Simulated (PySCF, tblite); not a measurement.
# C₅H₉FGeS: geometry, infrared bands and NMR shifts

What infrared bands and NMR shifts should C₅H₉FGeS (`C[S][GeH2][C]1=CC[C@@H]1F`) show?

Computed with tblite 0.8.0 and PySCF 2.14.0, with density-fitted response routines of our own, on a single molecule in the gas phase. Atoms are numbered from 0 throughout.

### Step 1. The starting structure

17 atoms, charge 0, multiplicity 1; geometry from: force field or distance geometry start.

Bonds of the start (Å): C0–S1 1.83, S1–Ge2 2.22, Ge2–C3 1.93, C3–C4 1.38, C4–C5 1.49, C5–C6 1.43, C6–F7 1.39, C6–C3 1.49, C0–H8 1.11, C0–H9 1.12, C0–H10 1.11, Ge2–H11 1.55, Ge2–H12 1.54, C4–H13 1.09, C5–H14 1.11, C5–H15 1.12, C6–H16 1.11.

### Step 2. Geometry optimisation with GFN2-xTB

Job settings and geometry (Å):

```
{"job": {"kind": "relax", "xc": "GFN2-xTB", "basis": "xTB"}, "charge": 0, "multiplicity": 1}
C      2.615600     0.266300     0.744900
S      2.683800     0.006400    -1.060900
Ge     0.854500    -1.247900    -1.096700
C     -0.650400    -0.190200    -0.515100
C     -1.254700     0.978900    -0.932300
C     -2.253900     0.902200     0.168500
C     -1.626600    -0.304900     0.610400
F     -0.996600    -0.165000     1.846900
H      3.488900     0.867100     1.062900
H      1.677400     0.821800     1.012200
H      2.625600    -0.705600     1.277800
H      1.015700    -2.471000    -0.163100
H      0.582800    -1.728400    -2.539000
H     -1.067400     1.674700    -1.755000
H     -3.285700     0.761700    -0.209200
H     -2.146300     1.754600     0.892800
H     -2.269900    -1.208700     0.544000
```

Launch:

```console
OMP_NUM_THREADS=1 python probes_run.py task.json out
```

This one command runs all jobs of the session in turn.

The program printed:

```text
step      E/eV     max force
  0    -684.08945    4.464
  1    -684.38811    1.128
  2    -684.43934    0.630
  3    -684.48523    0.510
  4    -684.50865    0.364
  5    -684.52948    0.224
  6    -684.53578    0.170
  7    -684.54071    0.176
  8    -684.54336    0.128
  9    -684.54540    0.107
 10    -684.54683    0.095
 11    -684.54806    0.090
 12    -684.54908    0.076
 13    -684.54999    0.068
 14    -684.55091    0.073
 15    -684.55205    0.102
 16    -684.55362    0.111
 17    -684.55558    0.136
 18    -684.55752    0.142
 19    -684.55901    0.087
 20    -684.55998    0.085
 21    -684.56075    0.073
 22    -684.56155    0.084
 23    -684.56236    0.071
 24    -684.56309    0.072
 25    -684.56377    0.070
 26    -684.56448    0.091
 27    -684.56519    0.098
 28    -684.56576    0.063
 29    -684.56607    0.046
 30    -684.56624    0.042
 31    -684.56642    0.034
 32    -684.56667    0.038
 33    -684.56693    0.040
 34    -684.56712    0.030
 35    -684.56722    0.021
 36    -684.56729    0.019
 37    -684.56735    0.019
 38    -684.56741    0.018
 39    -684.56744    0.011
 40    -684.56745    0.008
```

Relaxation path: (not every step is listed)

| step | energy from step 0 (eV) | largest force (eV/Å) |
| --- | --- | --- |
| 0 | 0.0000 | 4.4644 |
| 1 | -0.2987 | 1.1275 |
| 2 | -0.3499 | 0.6296 |
| 3 | -0.3958 | 0.5096 |
| 4 | -0.4192 | 0.3638 |
| 5 | -0.4400 | 0.2243 |
| 6 | -0.4463 | 0.1697 |
| 7 | -0.4513 | 0.1762 |
| 8 | -0.4539 | 0.1276 |
| 10 | -0.4574 | 0.0949 |
| 12 | -0.4596 | 0.0761 |
| 14 | -0.4615 | 0.0726 |
| 16 | -0.4642 | 0.1109 |
| 18 | -0.4681 | 0.1421 |
| 20 | -0.4705 | 0.0846 |
| 22 | -0.4721 | 0.0837 |
| 24 | -0.4736 | 0.0718 |
| 26 | -0.4750 | 0.0914 |
| 28 | -0.4763 | 0.0628 |
| 30 | -0.4768 | 0.0421 |
| 32 | -0.4772 | 0.0378 |
| 34 | -0.4777 | 0.0303 |
| 35 | -0.4778 | 0.0212 |
| 36 | -0.4778 | 0.0193 |
| 37 | -0.4779 | 0.0187 |
| 38 | -0.4780 | 0.0184 |
| 39 | -0.4780 | 0.0108 |
| 40 | -0.4780 | 0.0082 |

Distances of close pairs at the start and the end, largest changes first:

| bond | before (Å) | after (Å) | change (Å) |
| --- | --- | --- | --- |
| C5–C6 | 1.430 | 1.546 | +0.116 |
| C3–C4 | 1.381 | 1.338 | -0.043 |
| Ge2–H12 | 1.544 | 1.504 | -0.040 |
| C0–H9 | 1.123 | 1.086 | -0.037 |
| Ge2–H11 | 1.547 | 1.511 | -0.036 |
| C5–H15 | 1.124 | 1.089 | -0.035 |
| C0–H10 | 1.108 | 1.086 | -0.023 |
| C0–H8 | 1.107 | 1.085 | -0.022 |

The next job starts from the end point, and lists it.

### Step 3. Vibrational analysis with GFN2-xTB

Job settings and geometry (Å):

```
{"job": {"kind": "ir", "xc": "GFN2-xTB", "basis": "xTB"}, "charge": 0, "multiplicity": 1}
C      2.646674     0.300588     0.807022
S      2.706870    -0.095080    -0.976240
Ge     0.838795    -1.257845    -1.137730
C     -0.700660    -0.190757    -0.601022
C     -1.303235     0.941342    -0.982191
C     -2.271420     0.975514     0.166344
C     -1.617291    -0.359837     0.589152
F     -0.978680    -0.341770     1.805959
H      3.519053     0.911686     1.012015
H      1.741670     0.854597     1.037666
H      2.688930    -0.614060     1.390884
H      0.873239    -2.462726    -0.226361
H      0.718855    -1.719444    -2.563929
H     -1.171847     1.606601    -1.816722
H     -3.330799     0.925826    -0.083272
H     -2.101429     1.777235     0.883084
H     -2.265722    -1.239842     0.584616
```

The program printed:

```text
mode    cm-1     km/mol
  1     -15.4      2.38
  2      37.4      2.87
  3      66.3      2.17
  4      95.5      1.34
  5     103.5      2.57
  6     154.2      2.03
  7     180.7      3.33
  8     259.0     10.83
  9     314.5     12.42
 10     387.5     49.11
 11     391.2     21.93
 12     429.6     26.39
 13     537.2      4.78
 14     628.1     24.54
 15     658.2    387.21
 16     710.7      3.54
 17     749.9      5.71
 18     792.7    210.20
 19     833.9     35.68
 20     922.9      1.90
 21     941.0      0.12
 22     956.5      1.55
 23     974.2      8.14
 24    1000.6      6.44
 25    1036.5     20.12
 26    1081.2     18.18
 27    1128.7     39.97
 28    1162.0      8.65
 29    1188.6      4.06
 30    1237.2     16.51
 31    1284.6     41.33
 32    1321.3      0.72
 33    1437.2      2.75
 34    1445.3      6.97
 35    1453.9      6.59
 36    1629.5     12.09
 37    1899.6    261.83
 38    1988.2    421.19
 39    2940.6     33.20
 40    2988.1     36.81
 41    3005.9     19.45
 42    3023.2      2.23
 43    3028.4      5.72
 44    3059.7      3.63
 45    3116.2     25.56
```

The strongest bands and the atoms that carry them (share of the mass-weighted mode):

| cm⁻¹ | km/mol | atoms |
| --- | --- | --- |
| 388 | 49.1 | Ge2 23 %, H12 22 %, H11 21 % |
| 658 | 387.2 | H11 66 %, H12 27 % |
| 793 | 210.2 | H11 49 %, H12 47 % |
| 1129 | 40.0 | H16 30 %, C6 22 %, H13 14 %, H14 12 % |
| 1285 | 41.3 | H16 66 %, C6 25 % |
| 1900 | 261.8 | H11 80 %, H12 19 % |
| 1988 | 421.2 | H12 79 %, H11 19 % |
| 2988 | 36.8 | H14 87 % |

### Step 4. Shielding tensors: PBE0/pcSseg-1

Settings changed since step 3:

```diff
@@ -1,2 +1,2 @@
-{"job": {"kind": "ir", "xc": "GFN2-xTB", "basis": "xTB"}, "charge": 0, "multiplicity": 1}
+{"job": {"kind": "nmr", "xc": "PBE0", "basis": "pcSseg-1"}, "charge": 0, "multiplicity": 1}
 C      2.646674     0.300588     0.807022
```

With the program's defaults for keys left out, this is: GIAO PBE0/pcSseg-1 NMR shielding, non-relativistic, gas phase.

The program printed:

```text
coarse grid: 67184 points
cycle   1  E = -2769.8465686392  dE =  3.145e-01  |g| = 9.947e-01  |ddm| = 3.925e+00
cycle   2  E = -2769.8001089812  dE =  4.646e-02  |g| = 1.104e+00  |ddm| = 1.263e+00
cycle   3  E = -2769.9411168581  dE = -1.410e-01  |g| = 1.145e-01  |ddm| = 7.959e-01
cycle   4  E = -2769.9428475560  dE = -1.731e-03  |g| = 5.435e-02  |ddm| = 1.276e-01
cycle   5  E = -2769.9433479144  dE = -5.004e-04  |g| = 1.074e-02  |ddm| = 4.683e-02
cycle   6  E = -2769.9433720268  dE = -2.411e-05  |g| = 4.342e-03  |ddm| = 1.229e-02
cycle   7  E = -2769.9433761995  dE = -4.173e-06  |g| = 1.222e-03  |ddm| = 4.384e-03
final grid: 140776 points
cycle   8  E = -2769.9433938897  dE =  5.317e-07  |g| = 1.984e-03  |ddm| = 3.631e-03
cycle   9  E = -2769.9433917248  dE =  2.165e-06  |g| = 3.580e-03  |ddm| = 4.893e-03
cycle  10  E = -2769.9433948578  dE = -3.133e-06  |g| = 2.468e-04  |ddm| = 3.079e-03
cycle  11  E = -2769.9433948726  dE = -1.479e-08  |g| = 4.734e-05  |ddm| = 2.492e-04
cycle  12  E = -2769.9433948730  dE = -3.934e-10  |g| = 5.647e-06  |ddm| = 4.137e-05
converged SCF energy = -2769.9433948730

GIAO shielding tensors (ppm)
atom      isotropic    diamagn.    paramagn.     s11        s22        s33       span
  0 C      171.417     250.686     -79.269    160.693    163.930    189.628     28.934
  1 S      685.943    1056.675    -370.733    600.394    643.868    813.565    213.172
  2 Ge    1460.114    2754.644   -1294.530   1332.075   1462.982   1585.286    253.211
  3 C       26.700     261.279    -234.579    -84.627     28.299    136.427    221.054
  4 C       21.440     254.326    -232.886   -110.619     18.787    156.152    266.771
  5 C      142.748     256.325    -113.577    133.672    139.858    154.715     21.043
  6 C       94.355     241.450    -147.095     61.352     83.824    137.889     76.537
  7 F      367.649     476.045    -108.396    351.057    371.780    380.110     29.053
  8 H       29.714      28.464       1.250     23.762     26.570     38.812     15.050
  9 H       29.547      32.440      -2.893     23.324     29.027     36.290     12.967
 10 H       29.659      30.181      -0.521     24.736     27.079     37.163     12.426
 11 H       26.929      28.943      -2.014     20.443     22.337     38.007     17.564
 12 H       26.923      28.325      -1.402     20.108     21.616     39.044     18.935
 13 H       24.334      32.912      -8.578     20.926     24.163     27.914      6.988
 14 H       28.576      28.944      -0.368     25.464     26.387     33.877      8.413
 15 H       28.735      30.213      -1.477     25.695     27.429     33.081      7.386
 16 H       26.334      29.267      -2.933     23.738     25.415     29.850      6.112
```

Wall time 53 s (1 thread of Arm Neoverse V2, shared host); peak memory 0.88 GiB.

Shifts follow as δ = σ(reference) − σ, with reference shieldings (ppm) from runs at the same level and on the same kind of geometry: 1H TMS 31.72, 13C TMS 186.9, 19F CFCl3 170.9, 33S CS2 504, 73Ge GeMe4 1331. The references are single molecules in the gas phase, so shifts against H2O, NH3, PH3, H3PO4 or CFCl3 are not on the usual liquid scales and can be off by tens of ppm. Atoms listed in one row are averaged.

| atoms | environment | σ (ppm) | δ (ppm) |
| --- | --- | --- | --- |
| C4 | alkene CH | 21.4 | 165.5 |
| C3 | fully substituted alkene carbon | 26.7 | 160.2 |
| C6 | allylic sp3 CH bonded to F | 94.4 | 92.6 |
| C5 | allylic sp3 CH2 | 142.7 | 44.2 |
| C0 | methyl carbon bonded to S | 171.4 | 15.5 |
| H13 | hydrogen on an alkene CH | 24.33 | 7.38 |
| H16 | hydrogen on an allylic sp3 CH bonded to F | 26.33 | 5.38 |
| H12 | hydrogen on a germanium bonded to C, S | 26.92 | 4.79 |
| H11 | hydrogen on a germanium bonded to C, S | 26.93 | 4.79 |
| H14 | hydrogen on an allylic sp3 CH2 | 28.58 | 3.14 |
| H15 | hydrogen on an allylic sp3 CH2 | 28.74 | 2.98 |
| H8, H9, H10 | hydrogen on a methyl carbon bonded to S | 29.64 | 2.08 |
| S1 | sulfur bonded to C, Ge | 686 | -182 |
| Ge2 | germanium bonded to C, S, 2 H | 1460 | -129 |
| F7 | fluorine on an sp3 carbon | 367.6 | -196.7 |

The run also stored atomic charges by several schemes (e):

| atoms | Mulliken | IAO | Hirshfeld | ESP fit |
| --- | --- | --- | --- | --- |
| C0 | -0.39 | -0.50 | -0.12 | -0.48 |
| S1 | -0.24 | -0.16 | -0.11 | -0.21 |
| Ge2 | 0.49 | 0.56 | 0.31 | 0.18 |
| C3 | -0.42 | -0.28 | -0.11 | -0.22 |
| C4 | -0.14 | -0.10 | -0.02 | 0.02 |
| C5 | -0.14 | -0.29 | -0.08 | -0.33 |
| C6 | 0.21 | 0.19 | 0.06 | 0.32 |
| F7 | -0.33 | -0.32 | -0.12 | -0.26 |

Mayer bond orders: C0–S1 0.98, S1–Ge2 1.03, Ge2–C3 0.78, C3–C4 1.77, C4–C5 1.05, C5–C6 1.03, C6–F7 0.89, C6–C3 0.99.

Ring of atoms C3, C4, C5, C6: NICS(0) 3.6, NICS(1) -2.4, NICS(1)zz 2.4 ppm (means of both faces; NICS(1) differs between them: -3.6 and -1.1).

The two faces differ (NICS(1)zz -0.2 and 5.1 ppm).

Orbitals, density, ELF and potential are computed afterwards from the orbital file.

Frontier orbitals at PBE0/pcSseg-1, with the share of their density that lies nearest to each atom:

| orbital | energy (eV) | lies on |
| --- | --- | --- |
| HOMO | -6.71 | S1 79 % |
| LUMO | -0.88 | C3, C4 about 27 % each; Ge2 9 %; H13 8 % |

ELF in a plane through or near 8 of the atoms.

Values, 10 rows by 14 columns:
```
0.00 0.00 0.00 0.00 0.00 0.00 0.00 0.00 0.00 0.00 0.00 0.00 0.00 0.00
0.00 0.00 0.00 0.00 0.00 0.00 0.00 0.00 0.00 0.00 0.00 0.00 0.00 0.00
0.00 0.00 0.00 0.01 0.01 0.00 0.00 0.00 0.00 0.01 0.01 0.00 0.00 0.00
0.00 0.00 0.70 0.97 0.41 0.99 0.52 0.00 0.04 0.99 0.97 0.03 0.00 0.00
0.00 0.00 0.16 0.70 0.42 0.94 0.06 0.09 0.04 0.54 0.61 0.92 0.14 0.00
0.00 0.00 0.30 0.71 0.60 0.39 0.39 0.52 0.46 0.26 0.54 0.98 0.16 0.00
0.00 0.00 0.54 0.85 0.68 0.28 0.58 0.79 0.70 0.49 0.02 0.00 0.00 0.00
0.00 0.00 0.00 0.04 0.08 0.83 0.96 0.35 0.03 0.02 0.00 0.00 0.00 0.00
0.00 0.00 0.00 0.00 0.06 0.96 1.00 0.59 0.00 0.00 0.00 0.00 0.00 0.00
0.00 0.00 0.00 0.00 0.00 0.00 0.00 0.00 0.00 0.00 0.00 0.00 0.00 0.00
```
The map spans 12.1 Å across and 11.2 Å up, centred on the molecule. Atoms in the plane (x, y in Å): C0 (-2.6, 1.0), Ge2 (-1.0, -1.6), C3 (0.7, -0.6), C5 (2.4, 0.6), H9 (-1.6, 1.5), H12 (-0.9, -3.0), H14 (3.4, 0.3), H15 (2.3, 1.7).

log10 of the density (e/Å³) in the same plane.

Ten even steps from ' ' (-4.0) to '@' (1.7):
```
                                                        
                                                        
                                                        
                                                        
        ....::::::::::....        ..::::::..            
      ..::--========----::..  ..::--======::....        
    ..::==++++++++++++++--::::::--==++**++==--::..      
    ..--==++##########**==------==++**##**++==--::      
    ..--==++**%%%%##**++========++**######**++==--..    
    ..::--==**####**++====++++******##%%####**==--::    
    ..--==++********++++++**##%%##********++++==::..    
    ..--==++**********####**##%%##**++======--::..      
    ..::--==++******##@@@@********++====--::....        
      ..----====++++##%%##**++++====----::              
        ..::----==++********++==----::..                
            ..::--==++****++==--::..                    
              ..::--========--::..                      
                ..::::----::::..                        
                    ........                            
                                                        
```
The map spans 12.1 Å across and 11.2 Å up, centred on the molecule. Atoms in the plane (x, y in Å): C0 (-2.6, 1.0), Ge2 (-1.0, -1.6), C3 (0.7, -0.6), C5 (2.4, 0.6), H9 (-1.6, 1.5), H12 (-0.9, -3.0), H14 (3.4, 0.3), H15 (2.3, 1.7).

On the surface of density 0.002 e/bohr³ the electrostatic potential runs from -1.01 V near S1 to 1.01 V near H13.

### Step 5. Summary of results

| quantity | value |
| --- | --- |
| strongest single infrared mode (GFN2-xTB) | 1988 cm⁻¹, 421 km/mol |
| zero-point energy (GFN2-xTB) | 75.2 kcal/mol |
| 13C shifts against TMS (PBE0/pcSseg-1) | 165.5, 160.2, 92.6, 44.2, 15.5 ppm |
| 1H shifts against TMS (PBE0/pcSseg-1, means over atoms taken as alike) | 7.38, 5.38, 4.79, 4.79, 3.14, 2.98, 2.08 ppm |
| 33S shifts against CS2 (PBE0/pcSseg-1) | -182 ppm |
| 73Ge shifts against GeMe4 (PBE0/pcSseg-1) | -129 ppm |
| 19F shifts against CFCl3 (PBE0/pcSseg-1) | -196.7 ppm |
| surface potential, least and greatest | -1.01 V and 1.01 V |

What this shows: Over 40 steps the energy fell by 0.478 eV; of the close pairs, C5–C6 changed most, 1.430 to 1.546 Å. The lowest mode is slightly imaginary (15i cm⁻¹), a soft motion within the noise of the Hessian, so the minimum is not strictly shown. The strongest single mode, at 1988 cm⁻¹, moves mainly H12. GFN2-xTB is a fitted tight-binding method: band positions and strengths are rough. Its intensities can rank the bands wrongly. H13 (hydrogen on an alkene CH) lies farthest downfield among hydrogen, at 7.38 ppm; attached to an sp2 carbon and in the plane of the double bond. At PBE0/pcSseg-1, counted by nearest atom on the grid, the HOMO lies on S1 79 %, the LUMO on C3, C4 about 27 % each; Ge2 9 %. Spin-orbit coupling is left out, which matters for shieldings and couplings at and beside the heavy atoms.
